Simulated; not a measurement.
**Mo2C: a trial structure relaxed**

Where does Mo2C go from the start given, TbCd2 type (P6/mmm, No. 191)?

Program: an electronic-structure code. Level of theory: DFT PBE, scalar-relativistic, plane waves, PAW. These are calculated values, not measurements.

### 1 The starting structure

Symmetry: P6/mmm, No. 191, hexagonal system. The conventional cell has a = 3.900 Å, b = 3.900 Å, c = 2.743 Å, α = 90.00°, β = 90.00°, γ = 120.00°. Mo (site symmetry -6m2) has 5 Mo at 2.25 to 2.74 Å and 6 C at 2.64 Å as nearest neighbours. Around C (site symmetry 6/mmm) lie 12 Mo at 2.64 Å.

Coordinates:

```
Mo C
1.0
     3.90011    0.00000    0.00000
    -1.95005    3.37759    0.00000
     0.00000    0.00000    2.74320
Mo C
2 1
Cartesian
  0.0000 2.2517 1.3716
  1.9501 1.1259 1.3716
  0.0000 0.0000 0.0000
```

This is candidate A: TbCd2 type (P6/mmm, No. 191).

### 2 A first look at the start (candidate A)

File input.yaml:

```yaml
crystal:
  lattice:
    - [3.9001061884, 0.0, 0.0]
    - [-1.9500530942, 3.3775910366, 0.0]
    - [0.0, 0.0, 2.7431950705]
  atoms:
    - { symbol: Mo, position: [0.3333333333, 0.6666666667, 0.5] }
    - { symbol: Mo, position: [0.6666666667, 0.3333333333, 0.5] }
    - { symbol: C, position: [0.0, 0.0, 0.0] }
basis:
  ecutwfc: 420
kpoints:
  mp_grid: { grid: [6, 6, 6] }
hamiltonian:
  xc: pbe
scf:
  occupations: { method: gaussian, width: 0.1 }
  lower_state_search: "off"
output:
  forces: true
  stress: true
  eigenvalues: true
```

Run with:

```bash
> dft run input.yaml --threads 1 --pin off --max-ram 2560MiB --backend cpu --events-out ev --progress --plain --runs-dir out
```

Standard output, shortened:

```text
[...]
SCF converged after 7 iterations
Free energy (F): -10156.352485 eV
[...]
E sigma→0 (E₀):  -10156.341613 eV
Entropy (-TS):   -0.021744 eV (-7.248 meV/atom)
Fermi energy:    20.323451 eV
[...]
--- Forces (eV/Å), atoms counted from 1 ---
  atom   1  Mo     0.00000000     0.00000000    -0.00000000
  atom   2  Mo     0.00000000    -0.00000000     0.00000000
  atom   3  C      0.00000000    -0.00000000     0.00000000
[...]
--- Stress (GPa, compression-positive) ---
       47.115030       0.000000      -0.000000
        0.000000      47.115030      -0.000000
       -0.000000      -0.000000      14.923149
  P = ⅓ Tr σ = 36.3844 GPa (363.844 kbar)
--- Band table (eV; the first three rows and the last of 28) ---
  k-point 0: bands = ["-41.0058", "-39.7731", "-16.1594", "-16.1594", "-14.4092", "-13.5920", "-13.3742", "-13.3742", "8.0895", "15.3880", "15.9430", "15.9430", "19.3624", "19.8960", "19.8960", "20.0801", "20.0801", "21.9008", "22.1776", "23.8189"]
[...]
```

It took 1.8 s on 1 thread of Arm Neoverse V1, shared host; peak memory 0.29 GiB.

The probe gives pressure 36.4 GPa, largest force 0.00 eV/Å, gap on this mesh none (metal). With stress or forces this large, a rough relaxation on a coarse mesh goes ahead of the careful one.

### 3 Rough relaxation on the coarse mesh (candidate A)

Edit input.yaml of step 2 so:

```diff
@@ -22 +22,6 @@
   eigenvalues: true
+relax:
+  adjacent_minimum: "off"
+  f_tol: 0.04
+  max_steps: 70
+  cell: { stress_tol: 0.4 }
```

Run with:

```bash
> dft run input.yaml --threads 1 --pin off --max-ram 2560MiB --backend cpu --events-out ev --progress --plain --runs-dir out
```

Standard output:

```text
Warning: RAYON_NUM_THREADS=1 ignored (pool sized by the plan → 1); use --threads N
Engine: dft, aarch64-unknown-linux-gnu
Pseudopotentials: kind: paw
Pseudopotential: Mo, paw, valence charge 14, recommended cutoff 420 eV (normal), Mo.paw
Pseudopotential: C, paw, valence charge 4, recommended cutoff 420 eV (normal), C.paw
Functional definition: PBE
  parameter kappa = 0.804
  parameter beta = 0.06672455060314922
  exchange = pbe_x(kappa = kappa, mu = beta*pi^2/3)
  correlation = pbe_c(beta = beta)
Crystal: 3 atoms, lattice volume = 36.136 Å³
Basis set: ecut = 420 eV, 705 PW (Γ), exchange–correlation on 54×54×40 points (8 copies of the dense FFT grid, shifted against one another)
Bands: 20, of which v1, the nominal top of the filled ones, is band 16 counted from 1 (15 counted from 0)
Symmetry: 24 space group operations
Space group: P6/mmm (ITA 191), of the structure as read, at distance tolerance 3.3e-5 Å
k-points: 28 of 216
Non-local potential: Mo, projectors of the file, l = 0: 3, l = 1: 2, l = 2: 2, l = 3: 1
Non-local potential: C, projectors of the file, l = 0: 2, l = 1: 2, l = 2: 1
PAW form: soft (Blöchl's): semilocal exchange-correlation on the pseudo side does not see the compensation charge
PAW one-centre angular grid: Mo, 590 points (default); XC on 64 Gauss nodes
PAW one-centre angular grid: C, 110 points (default); XC on 64 Gauss nodes
Initial density: superposition of atomic densities (neutral atoms: chi_scale 0, normalization atom), corrected by the library's trained network
Initial wavefunctions: pseudopotential atomic-orbital guess
Functional: x = pbe(κ = 0.804, μ = 0.2195149727645171), c = pbe(β = 0.06672455060314922)
SCF iter   1: F=—  HF=-10156.392113 eV  |F-HF|=—  |Δ(HF+E_count)|=         —  Δρ=2.11e-2  dr2=2.39e-1  ethr=1.77e-3  ⟨swp⟩=5.0  Hψ=2552  notcnv=0
preconditioner: auto → none  [metal: Δε(μ)=0.019 eV  Ē_g=6.033 eV  σ=0.100 eV  W_gap=0.11  n_scr=8 (ndim 8)  ℏωp=24.7 eV  f_vac=0.000  D(μ)=3.55/eV (n_scr^D=44)  sad-step TF]
SCF iter   2: F=—  HF=-10156.369109 eV  |F-HF|=—  |Δ(HF+E_count)|=   2.30e-2  Δρ=1.34e-2  dr2=1.08e-1  ethr=7.47e-4  ⟨swp⟩=1.0  Hψ=784  notcnv=0
SCF iter   3: F=—  HF=-10156.352813 eV  |F-HF|=—  |Δ(HF+E_count)|=   1.63e-2  Δρ=2.01e-3  dr2=1.34e-3  ethr=3.38e-4  ⟨swp⟩=2.0  Hψ=763  notcnv=0
SCF iter   4: F=—  HF=-10156.352508 eV  |F-HF|=—  |Δ(HF+E_count)|=   3.05e-4  Δρ=5.97e-4  dr2=1.11e-4  ethr=4.18e-6  ⟨swp⟩=2.0  Hψ=799  notcnv=0
SCF iter   5: F=—  HF=-10156.352491 eV  |F-HF|=—  |Δ(HF+E_count)|=   1.68e-5  Δρ=1.65e-4  dr2=8.91e-6  ethr=3.46e-7  ⟨swp⟩=1.7  Hψ=653  notcnv=0
SCF iter   6: F=—  HF=-10156.352485 eV  |F-HF|=—  |Δ(HF+E_count)|=   6.52e-6  Δρ=2.26e-5  dr2=2.79e-7  ethr=2.78e-8  ⟨swp⟩=2.2  Hψ=753  notcnv=0
SCF iter   7: F=-10156.352485 eV  HF=-10156.352485 eV  |F-HF|=4.82e-10  |Δ(HF+E_count)|=   2.22e-8  Δρ=1.96e-6  dr2=1.01e-9  ethr=3.13e-10  ⟨swp⟩=4.2  Hψ=1822  notcnv=0
the search or the solves at the SCF's close seem to have found levels that the self-consistency loop had missed (the run counts 1). By its estimate they hold under 1e-12 electrons; where the run keeps them, the occupations were computed again with them
SCF 1 converged in 7 iterations: F = -10156.352485 eV  dr2 = 1.01e-9
relax step   1: F+E_penalty+E_count = -10156.35248475 eV  Δ(F+E_penalty+E_count) = +0.000e0 eV  max|allowed force component| = 2.220e-16 eV/Å  Δτ_max = 0.0000 Å  P = +36.384 GPa  Ω = 36.136 Å³  (7 SCF iters, dr2 threshold 1.00e-7 eV, accepted)
Crystal: 3 atoms, lattice volume = 40.607 Å³
Basis set: ecut = 420 eV, 801 PW (Γ), exchange–correlation on 54×54×40 points (8 copies of the dense FFT grid, shifted against one another)
Initial density: handed on by an earlier stage of this run
Initial wavefunctions: those handed on with the density
iter 1 solved again at ethr=2.86e-4 eV; its pass at ethr=3.10e-3 eV (dr2=9.16e-2 eV) is discarded
SCF iter   1: F=—  HF=-10156.973472 eV  |F-HF|=—  |Δ(HF+E_count)|=         —  Δρ=1.21e-2  dr2=9.16e-2  ethr=2.86e-4  ⟨swp⟩=1.0  Hψ=3376  notcnv=0
preconditioner: auto → none  [metal: Δε(μ)=0.042 eV  Ē_g=5.343 eV  σ=0.100 eV  W_gap=0.23  n_scr=8 (ndim 8)  ℏωp=23.3 eV  f_vac=0.000  D(μ)=3.37/eV (n_scr^D=44)]
SCF iter   2: F=—  HF=-10156.960478 eV  |F-HF|=—  |Δ(HF+E_count)|=   1.30e-2  Δρ=3.07e-3  dr2=4.02e-3  ethr=2.86e-4  ⟨swp⟩=2.0  Hψ=776  notcnv=0
SCF iter   3: F=—  HF=-10156.960695 eV  |F-HF|=—  |Δ(HF+E_count)|=   2.17e-4  Δρ=7.87e-4  dr2=8.16e-5  ethr=1.26e-5  ⟨swp⟩=2.0  Hψ=709  notcnv=0
SCF iter   4: F=—  HF=-10156.960808 eV  |F-HF|=—  |Δ(HF+E_count)|=   1.13e-4  Δρ=1.96e-4  dr2=4.16e-6  ethr=2.55e-7  ⟨swp⟩=2.4  Hψ=923  notcnv=0
iter 5 did not close the SCF: its close was put off for the readings that it lacked (scf_convergence_deferred on its scf_iter line)
SCF iter   5: F=-10156.960816 eV  HF=-10156.960816 eV  |F-HF|=1.06e-7  |Δ(HF+E_count)|=   8.39e-6  Δρ=3.23e-5  dr2=1.23e-7  ethr=1.30e-8  ⟨swp⟩=2.1  Hψ=981  notcnv=0
SCF iter   6: F=-10156.960816 eV  HF=-10156.960816 eV  |F-HF|=1.04e-10  |Δ(HF+E_count)|=   1.18e-7  Δρ=3.00e-6  dr2=1.41e-9  ethr=3.83e-10  ⟨swp⟩=2.1  Hψ=1924  notcnv=0
SCF 2 converged in 6 iterations: F = -10156.960816 eV  dr2 = 1.41e-9
relax step   2: F+E_penalty+E_count = -10156.96081606 eV  Δ(F+E_penalty+E_count) = -6.083e-1 eV  max|allowed force component| = 9.622e-16 eV/Å  Δτ_max = 0.0000 Å  P = +3.942 GPa  Ω = 40.607 Å³  energy of the carried Pulay correction = -4.235e-3 eV  (6 SCF iters, dr2 threshold 3.00e-7 eV, accepted)
Crystal: 3 atoms, lattice volume = 40.757 Å³
Basis set: ecut = 420 eV, 795 PW (Γ), exchange–correlation on 54×54×40 points (8 copies of the dense FFT grid, shifted against one another)
iter 1 solved again at ethr=6.86e-5 eV; its pass at ethr=3.10e-3 eV (dr2=2.20e-2 eV) is discarded
SCF iter   1: F=—  HF=-10157.054758 eV  |F-HF|=—  |Δ(HF+E_count)|=         —  Δρ=7.33e-3  dr2=2.27e-2  ethr=6.86e-5  ⟨swp⟩=1.0  Hψ=3408  notcnv=0
preconditioner: auto → none  [metal: Δε(μ)=0.020 eV  Ē_g=5.274 eV  σ=0.100 eV  W_gap=0.11  n_scr=8 (ndim 8)  ℏωp=23.3 eV  f_vac=0.000  D(μ)=3.19/eV (n_scr^D=32)]
SCF iter   2: F=—  HF=-10157.050557 eV  |F-HF|=—  |Δ(HF+E_count)|=   4.20e-3  Δρ=3.09e-3  dr2=1.38e-3  ethr=6.86e-5  ⟨swp⟩=2.0  Hψ=684  notcnv=0
SCF iter   3: F=—  HF=-10157.050514 eV  |F-HF|=—  |Δ(HF+E_count)|=   4.26e-5  Δρ=8.76e-4  dr2=9.62e-5  ethr=4.31e-6  ⟨swp⟩=1.2  Hψ=565  notcnv=0
SCF iter   4: F=—  HF=-10157.050517 eV  |F-HF|=—  |Δ(HF+E_count)|=   2.77e-6  Δρ=8.94e-5  dr2=2.26e-6  ethr=3.01e-7  ⟨swp⟩=2.2  Hψ=880  notcnv=0
iter 5 did not close the SCF: its close was put off for the readings that it lacked (scf_convergence_deferred on its scf_iter line)
SCF iter   5: F=-10157.050517 eV  HF=-10157.050517 eV  |F-HF|=3.62e-8  |Δ(HF+E_count)|=   2.92e-7  Δρ=2.65e-5  dr2=7.21e-8  ethr=7.07e-9  ⟨swp⟩=3.0  Hψ=1055  notcnv=0
SCF iter   6: F=-10157.050517 eV  HF=-10157.050517 eV  |F-HF|=1.82e-12  |Δ(HF+E_count)|=   4.35e-8  Δρ=1.87e-6  dr2=7.01e-10  ethr=2.25e-10  ⟨swp⟩=1.7  Hψ=1749  notcnv=0
SCF 3 converged in 6 iterations: F = -10157.050517 eV  dr2 = 7.01e-10
relax step   3: F+E_penalty+E_count = -10157.05051667 eV  Δ(F+E_penalty+E_count) = -8.970e-2 eV  max|allowed force component| = 4.441e-16 eV/Å  Δτ_max = 0.0000 Å  P = +1.535 GPa  Ω = 40.757 Å³  energy of the carried Pulay correction = -4.350e-3 eV  (6 SCF iters, dr2 threshold 3.00e-7 eV, accepted)
Crystal: 3 atoms, lattice volume = 40.772 Å³
Basis set: ecut = 420 eV, 783 PW (Γ), exchange–correlation on 54×54×40 points (8 copies of the dense FFT grid, shifted against one another)
iter 1 solved again at ethr=5.43e-5 eV; its pass at ethr=3.10e-3 eV (dr2=1.74e-2 eV) is discarded
SCF iter   1: F=—  HF=-10157.073334 eV  |F-HF|=—  |Δ(HF+E_count)|=         —  Δρ=5.21e-3  dr2=1.77e-2  ethr=5.43e-5  ⟨swp⟩=1.0  Hψ=3271  notcnv=0
preconditioner: auto → none  [metal: Δε(μ)=0.091 eV  Ē_g=5.258 eV  σ=0.100 eV  W_gap=0.40  n_scr=8 (ndim 8)  ℏωp=23.3 eV  f_vac=0.000  D(μ)=2.63/eV (n_scr^D=26)]
SCF iter   2: F=—  HF=-10157.070376 eV  |F-HF|=—  |Δ(HF+E_count)|=   2.96e-3  Δρ=1.72e-3  dr2=6.08e-4  ethr=5.43e-5  ⟨swp⟩=2.0  Hψ=683  notcnv=0
SCF iter   3: F=—  HF=-10157.070374 eV  |F-HF|=—  |Δ(HF+E_count)|=   2.20e-6  Δρ=5.52e-4  dr2=3.52e-5  ethr=1.90e-6  ⟨swp⟩=2.0  Hψ=670  notcnv=0
SCF iter   4: F=—  HF=-10157.070377 eV  |F-HF|=—  |Δ(HF+E_count)|=   3.40e-6  Δρ=4.05e-5  dr2=3.36e-7  ethr=1.10e-7  ⟨swp⟩=2.2  Hψ=1005  notcnv=0
iter 5 did not close the SCF: its close was put off for the readings that it lacked (scf_convergence_deferred on its scf_iter line)
SCF iter   5: F=-10157.070377 eV  HF=-10157.070377 eV  |F-HF|=1.94e-9  |Δ(HF+E_count)|=   1.16e-8  Δρ=1.15e-5  dr2=1.84e-8  ethr=1.05e-9  ⟨swp⟩=2.0  Hψ=954  notcnv=0
SCF iter   6: F=-10157.070377 eV  HF=-10157.070377 eV  |F-HF|=9.82e-11  |Δ(HF+E_count)|=   6.26e-9  Δρ=2.11e-6  dr2=6.98e-10  ethr=5.75e-11  ⟨swp⟩=1.1  Hψ=1764  notcnv=0
SCF 4 converged in 6 iterations: F = -10157.070377 eV  dr2 = 6.98e-10
relax step   4: F+E_penalty+E_count = -10157.07037727 eV  Δ(F+E_penalty+E_count) = -1.986e-2 eV  max|allowed force component| = 3.643e-16 eV/Å  Δτ_max = 0.0000 Å  P = +1.116 GPa  Ω = 40.772 Å³  energy of the carried Pulay correction = -4.349e-3 eV  (6 SCF iters, dr2 threshold 3.00e-7 eV, accepted)
Crystal: 3 atoms, lattice volume = 41.070 Å³
Basis set: ecut = 420 eV, 807 PW (Γ), exchange–correlation on 54×54×40 points (8 copies of the dense FFT grid, shifted against one another)
iter 1 solved again at ethr=1.56e-7 eV; its pass at ethr=3.10e-3 eV (dr2=4.98e-5 eV) is discarded
SCF iter   1: F=—  HF=-10157.070900 eV  |F-HF|=—  |Δ(HF+E_count)|=         —  Δρ=4.20e-4  dr2=4.65e-5  ethr=1.56e-7  ⟨swp⟩=3.1  Hψ=3622  notcnv=0
preconditioner: auto → none  [metal: Δε(μ)=0.014 eV  Ē_g=5.226 eV  σ=0.100 eV  W_gap=0.08  n_scr=8 (ndim 8)  ℏωp=23.2 eV  f_vac=0.000  D(μ)=2.51/eV (n_scr^D=26)]
SCF iter   2: F=—  HF=-10157.070885 eV  |F-HF|=—  |Δ(HF+E_count)|=   1.56e-5  Δρ=1.72e-4  dr2=4.14e-6  ethr=1.45e-7  ⟨swp⟩=2.7  Hψ=943  notcnv=0
iter 3 did not close the SCF: its close was put off for the readings that it lacked (scf_convergence_deferred on its scf_iter line)
SCF iter   3: F=-10157.070888 eV  HF=-10157.070888 eV  |F-HF|=2.98e-7  |Δ(HF+E_count)|=   2.70e-6  Δρ=4.72e-5  dr2=2.36e-7  ethr=1.30e-8  ⟨swp⟩=2.3  Hψ=774  notcnv=0
iter 4 did not close the SCF: its close was put off for the readings that it lacked (scf_convergence_deferred on its scf_iter line)
SCF iter   4: F=-10157.070888 eV  HF=-10157.070888 eV  |F-HF|=8.00e-10  |Δ(HF+E_count)|=   3.13e-7  Δρ=4.57e-6  dr2=3.55e-9  ethr=7.36e-10  ⟨swp⟩=2.2  Hψ=1022  notcnv=0
iter 5 did not close the SCF: its close was put off for the readings that it lacked (scf_convergence_deferred on its scf_iter line)
SCF iter   5: F=-10157.070888 eV  HF=-10157.070888 eV  |F-HF|=1.27e-11  |Δ(HF+E_count)|=   1.84e-9  Δρ=5.18e-7  dr2=6.16e-11  ethr=1.11e-11  ⟨swp⟩=2.1  Hψ=775  notcnv=0
SCF iter   6: F=-10157.070888 eV  HF=-10157.070888 eV  |F-HF|=1.82e-12  |Δ(HF+E_count)|=  5.46e-12  Δρ=6.71e-8  dr2=1.03e-12  ethr=1.00e-12  ⟨swp⟩=1.0  Hψ=1232  notcnv=0
SCF 5 converged in 6 iterations: F = -10157.070888 eV  dr2 = 1.03e-12
relax step   5: F+E_penalty+E_count = -10157.07088782 eV  Δ(F+E_penalty+E_count) = -5.105e-4 eV  max|allowed force component| = 2.961e-16 eV/Å  Δτ_max = 0.0000 Å  P = -0.304 GPa  Ω = 41.070 Å³  energy of the carried Pulay correction = -4.614e-3 eV  (6 SCF iters, dr2 threshold 3.00e-7 eV, accepted)
Basis set: ecut = 420 eV, 807 PW (Γ), exchange–correlation on 60×60×36 points (8 copies of the dense FFT grid, shifted against one another)
Initial wavefunctions: pseudopotential atomic-orbital guess (no wavefunctions were taken with the density)
iter 1 solved again at ethr=3.03e-7 eV; its pass at ethr=3.10e-3 eV (dr2=9.68e-5 eV) is discarded
SCF iter   1: F=—  HF=-10157.080737 eV  |F-HF|=—  |Δ(HF+E_count)|=         —  Δρ=6.77e-4  dr2=4.68e-5  ethr=3.03e-7  ⟨swp⟩=2.9  Hψ=3762  notcnv=0
preconditioner: auto → none  [metal: Δε(μ)=0.014 eV  Ē_g=5.225 eV  σ=0.100 eV  W_gap=0.08  n_scr=8 (ndim 8)  ℏωp=23.2 eV  f_vac=0.000  D(μ)=2.52/eV (n_scr^D=26)]
SCF iter   2: F=—  HF=-10157.080879 eV  |F-HF|=—  |Δ(HF+E_count)|=   1.42e-4  Δρ=3.22e-4  dr2=4.68e-6  ethr=1.46e-7  ⟨swp⟩=2.0  Hψ=746  notcnv=0
SCF iter   3: F=—  HF=-10157.080911 eV  |F-HF|=—  |Δ(HF+E_count)|=   3.23e-5  Δρ=7.18e-5  dr2=2.19e-7  ethr=1.46e-8  ⟨swp⟩=2.0  Hψ=763  notcnv=0
SCF iter   4: F=—  HF=-10157.080914 eV  |F-HF|=—  |Δ(HF+E_count)|=   3.25e-6  Δρ=4.33e-6  dr2=3.02e-9  ethr=6.83e-10  ⟨swp⟩=2.0  Hψ=774  notcnv=0
iter 5 did not close the SCF: its close was put off for the readings that it lacked (scf_convergence_deferred on its scf_iter line)
SCF iter   5: F=-10157.080914 eV  HF=-10157.080914 eV  |F-HF|=7.28e-11  |Δ(HF+E_count)|=   2.27e-9  Δρ=8.83e-7  dr2=2.05e-10  ethr=9.43e-12  ⟨swp⟩=2.6  Hψ=980  notcnv=0
SCF iter   6: F=-10157.080914 eV  HF=-10157.080914 eV  |F-HF|=1.82e-12  |Δ(HF+E_count)|=  1.64e-11  Δρ=1.99e-7  dr2=6.65e-12  ethr=1.00e-12  ⟨swp⟩=1.2  Hψ=1758  notcnv=0
SCF 6 converged in 6 iterations: F = -10157.080914 eV  dr2 = 6.65e-12
relax step   6: F+E_penalty+E_count = -10157.08091412 eV  Δ(F+E_penalty+E_count) = -1.003e-2 eV  max|allowed force component| = 3.577e-16 eV/Å  Δτ_max = 0.0000 Å  P = -0.036 GPa  Ω = 41.070 Å³  stress off target by 3.13e-1 GPa  SCF on the basis re-selected at this cell (its energy is not comparable with the rows above)  (6 SCF iters)
basis re-selected at this cell: Δ(F+E_penalty+E_count) = -1.003e-2 eV, ΔP = +0.268 GPa vs the last step (what re-selecting the basis moved, of the pressure what is left beyond the Pulay correction that the steps carried, after the strain that the cell walked since its last selection, with what the two solves' SCF thresholds leave and, on support functions, any second-order correction that the steps lacked; it is no measure of the basis error at this ecutwfc). The dense FFT grid was sized anew with the basis: this SCF ran on 30×30×18 points, the steps before it on 27×27×20, so part of this shift can come from that change (see relax.cell in the input reference). This SCF's stress stands 3.13e-1 GPa from its target on what of the cell is left free (relax.cell.stress_tol is 4.00e-1 GPa) and its largest allowed force component is 3.58e-16 eV/Å (relax.f_tol is 4.00e-2 eV/Å): within both
SCF converged after 6 iterations
Free energy (F): -10157.080914 eV
Harris-Foulkes:  -10157.080914 eV  (|F-HF|=1.82e-12)
Internal energy: -10157.068310 eV  (E = F + TS)
E sigma→0 (E₀):  -10157.074612 eV
Entropy (-TS):   -0.012604 eV (-4.201 meV/atom)
Fermi energy:    17.618696 eV
--- Per-component energies (eV) ---
  E_band       = -157.941301
  E_kinetic    = 965.403414
  E_local      = -1983.376509  (includes V_loc(G=0)·N_el)
  E_nonlocal   = 318.919427
  E_hartree    = 675.245011
  E_xc         = -412.140323
  E_vxc        = -513.769543  (∫ρ·V_xc dr)
  E_paw        = -6502.402380  (= ΣΔE_a)
  E_vpaw       = -295.608256  (= ΣTr[D̂ρ^β])
  E_aug_tail   = 0.000079  (compensation charges beyond the density's cutoff)
  E_ewald      = -3218.717029
  E_smearing   = -0.012604  (= −TS)
  E_closure    = 0.000000  (closes the sum)
  Σ components = -10157.080914   (vs F -10157.080914, Δ=0.00e0)
--- Forces (eV/Å), atoms counted from 1 ---
  atom   1  Mo    -0.00000000     0.00000000     0.00000000
  atom   2  Mo     0.00000000    -0.00000000    -0.00000000
  atom   3  C      0.00000000     0.00000000     0.00000000
  max |Σ_I F_I| component: 5.55e-17 eV/Å
--- Stress (GPa, compression-positive) ---
        0.102564      -0.000000      -0.000000
       -0.000000       0.102564      -0.000000
       -0.000000      -0.000000      -0.312967
  P = ⅓ Tr σ = -0.0359 GPa (-0.359 kbar)
--- Band table (eV; the first three rows and the last of 28) ---
  k-point 0: bands = ["-43.5247", "-42.9536", "-18.1963", "-18.1963", "-16.9851", "-16.6156", "-16.6156", "-16.6000", "5.8726", "13.1171", "13.3279", "13.3279", "15.5631", "16.7384", "16.7384", "17.6100", "18.2313", "18.2313", "19.9864", "20.9269"]
  k-point 1: bands = ["-43.4856", "-42.9177", "-18.1559", "-18.1559", "-17.3164", "-16.8882", "-16.5857", "-16.5857", "6.3731", "13.6200", "13.6200", "14.0441", "15.9983", "15.9983", "16.9669", "17.3201", "17.5151", "17.5151", "19.3233", "19.5802"]
  k-point 2: bands = ["-43.4063", "-42.8450", "-18.0742", "-18.0742", "-17.9441", "-17.4393", "-16.5254", "-16.5254", "7.6879", "13.5345", "14.2250", "14.2250", "14.3406", "14.3406", "17.5338", "17.5338", "17.9356", "17.9356", "18.3776", "19.7597"]
  k-point 27: bands = ["-43.0929", "-43.0929", "-18.2350", "-17.9757", "-17.9757", "-17.2659", "-17.2659", "-16.2559", "8.1424", "12.3344", "13.1820", "13.1820", "14.8897", "16.2707", "16.2707", "16.9088", "19.1082", "19.9737", "19.9737", "20.3444"]
--- Relaxed structure (5 steps of the walk, 5 accepted, 1 SCFs on fresh bases) ---
  F+E_penalty+E_count = -10157.08091412 eV   max|allowed force component| = 3.577e-16 eV/Å   (the final SCF, on the basis selected at the relaxed cell)
  cell:  # Å, volume = 41.0705 Å³
    - [4.2222824157116, 2.1867758041265707e-33, 4.543949722860407e-34]
    - [-2.1111412078558, 3.656603833958573, 1.2812866063715887e-33]
    - [4.261402084365653e-34, 1.225153099255125e-33, 2.6601416671653624]
  atoms:
    - { symbol: Mo, position: [0.33333333333333337, 0.6666666666666667, 0.5] }
    - { symbol: Mo, position: [0.6666666666666666, 0.33333333333333337, 0.5] }
    - { symbol: C, position: [-5.4868305042528444e-36, 2.5322328782854407e-50, -1.7058239722268275e-34] }
```

It took 8.8 s on 1 thread of Arm Neoverse V1, shared host; peak memory 0.3 GiB.

The steps of the relaxation:

```
step  E - E(step 1) (eV/cell)  largest force component (eV/Å)  pressure (GPa)  volume (Å³)
   1                   0.0000                          0.0000           36.38        36.14
   2                  -0.6083                          0.0000            3.94        40.61
   3                  -0.6980                          0.0000            1.54        40.76
   4                  -0.7179                          0.0000            1.12        40.77
   5                  -0.7184                          0.0000           -0.30        41.07
   6                  -0.7284                          0.0000           -0.04        41.07
```

Step 1 is the start. Step 6 repeats the geometry before it on a plane-wave basis chosen anew for that cell, so its energy need not be comparable with the rows above.

|  | before | after | change |
| --- | --- | --- | --- |
| a (Å) | 3.900 | 4.222 | +8.3 % |
| b (Å) | 3.900 | 4.222 | +8.3 % |
| c (Å) | 2.743 | 2.660 | -3.0 % |
| volume (Å³/atom) | 12.05 | 13.69 | +13.7 % |
| shortest distance (Å) | 2.252 | 2.438 | +8.3 % |
| space group (0.01 Å) | P6/mmm | P6/mmm | same |

Forces and stress were held to the start's 24 operations: a distortion of lower symmetry was not tested.

[end of part 1 of 2]
